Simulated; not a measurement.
# GdSi2Ag2: relaxing the atoms in a fixed cell

The start is GdSi2Ag2, a cell made from a known one by substitution. Where does it settle when we relax the atoms in a fixed cell, and what is it like there?

Method: DFT, r2SCAN, with U_eff = 3.94 eV on Gd f, collinear spin, plane waves, PAW.

## (1) The cell

Cell: a = 4.177 Å, b = 4.289 Å, c = 6.206 Å, α = 68.42°, β = 71.07°, γ = 88.77°. Nearest neighbours (Å): Si1: 3 Ag at 2.05 to 2.53; Si2: 4 Ag at 2.27 to 2.69; Gd3: 9 Si at 3.14 to 3.70, 8 Ag at 3.21 to 3.80; Ag4: 3 Si at 2.05 to 2.69; Ag5: 4 Si at 2.27 to 2.59.

As a file:

```
Si Gd Ag
1.0
     0.04551    4.17692    0.04705
     4.28882    0.04551   -0.03674
     2.21427    2.05089   -5.42282
Si Gd Ag
2 1 2
Direct
  0.39775 0.37730 0.25846
  0.62834 0.67436 0.71392
  0.99121 0.00566 0.03277
  0.67830 0.23931 0.48797
  0.27950 0.74423 0.48842
```

The first density is read from a saved solution for the starting cell.

## (2) The walk to rest

The input, input.yaml:

```yaml
crystal:
  lattice:
    - [0.045506, 4.176923, 0.047055]
    - [4.288819, 0.045506, -0.036739]
    - [2.214265, 2.050886, -5.422819]
  atoms:
    - { symbol: Si, position: [0.397748, 0.377304, 0.258456] }
    - { symbol: Si, position: [0.628342, 0.674357, 0.713921] }
    - { symbol: Gd, position: [0.991214, 0.005663, 0.032775] }
    - { symbol: Ag, position: [0.678303, 0.239306, 0.487974] }
    - { symbol: Ag, position: [0.279496, 0.744227, 0.488423] }
kpoints:
  mp_grid: { grid: [5, 5, 4], shift: [0.5, 0.0, 0.5] }
magnetization:
  spin_polarized: true
scf:
  occupations: { method: fermi_dirac }
  lower_state_search: "off"
hamiltonian:
  pseudopotentials: { kind: paw }
  xc: r2scan
  hubbard:
    projectors: all-electron-ortho-atomic
    sites: [{ species: Gd, l: f, u_eff: 3.94 }]
basis:
  ecutwfc: 500
  fft_grid_basis: typed
relax:
  max_steps: 40
output:
  forces: true
  stress: true
  eigenvalues: true
  bader: false
  populations: true
  elf: true
  write_potential: true
  volumetric_format: npy
  dos:
    e_range: [-12, 8]
    de: 0.05
    projected: { site_lists: { Ag: [Ag], Gd: [Gd], Si: [Si] } }
checkpoint:
  read: saved_state
```

The run is started by

```console
> dft run input.yaml --threads 2 --pin off --max-ram 4096MiB --backend cpu --events-out ev --progress --plain --runs-dir out
```

What does the calculation give? Wanted: moves; energy gained; largest move; pressure left in the fixed cell; character; net moment; largest moment.

The runs gave:

| quantity | value |
| --- | --- |
| moves | 4 |
| energy gained | 560.0 meV/atom |
| largest move | 0.39 Å (Si2) |
| space group (0.01 Å), before / after | P1 / P-1 |
| pressure left in the fixed cell | -4.1 GPa |
| character | metal |
| density of states, mean within 0.25 eV of the Fermi level | 1.1 per eV per cell |
| net moment | 7.12 μB per cell |
| largest moment | 7.13 μB on Gd (sphere) |

In the fixed cell the largest move of an atom is 0.39 Å; the energy fell by 560.0 meV per atom. The fixed cell still holds a mean pressure of -4.1 GPa, so it would shrink if let free. Within 0.01 Å the space group went from P1 to P-1. The cell is metallic; within 0.25 eV of the Fermi level the density of states averages 1.1 per eV per cell, mostly Gd d (41 %) and Si p (37 %). Spin sits on Gd (7.13 μB); with one magnetic atom in the cell, no antiferromagnetic order can form, so the run doesn't settle the real magnetic state.

Caveats: one start, so the state may not be the lowest; the k mesh is coarse for a cell without a gap; the SCF threshold is loose for a stress.

Run time: the run behind this (5 atoms in its input) took 7 min (wall time) on 2 threads of Arm Neoverse V1, with a peak memory of 1.1 GiB. The host was shared, so the time is rough. The program was a development build.
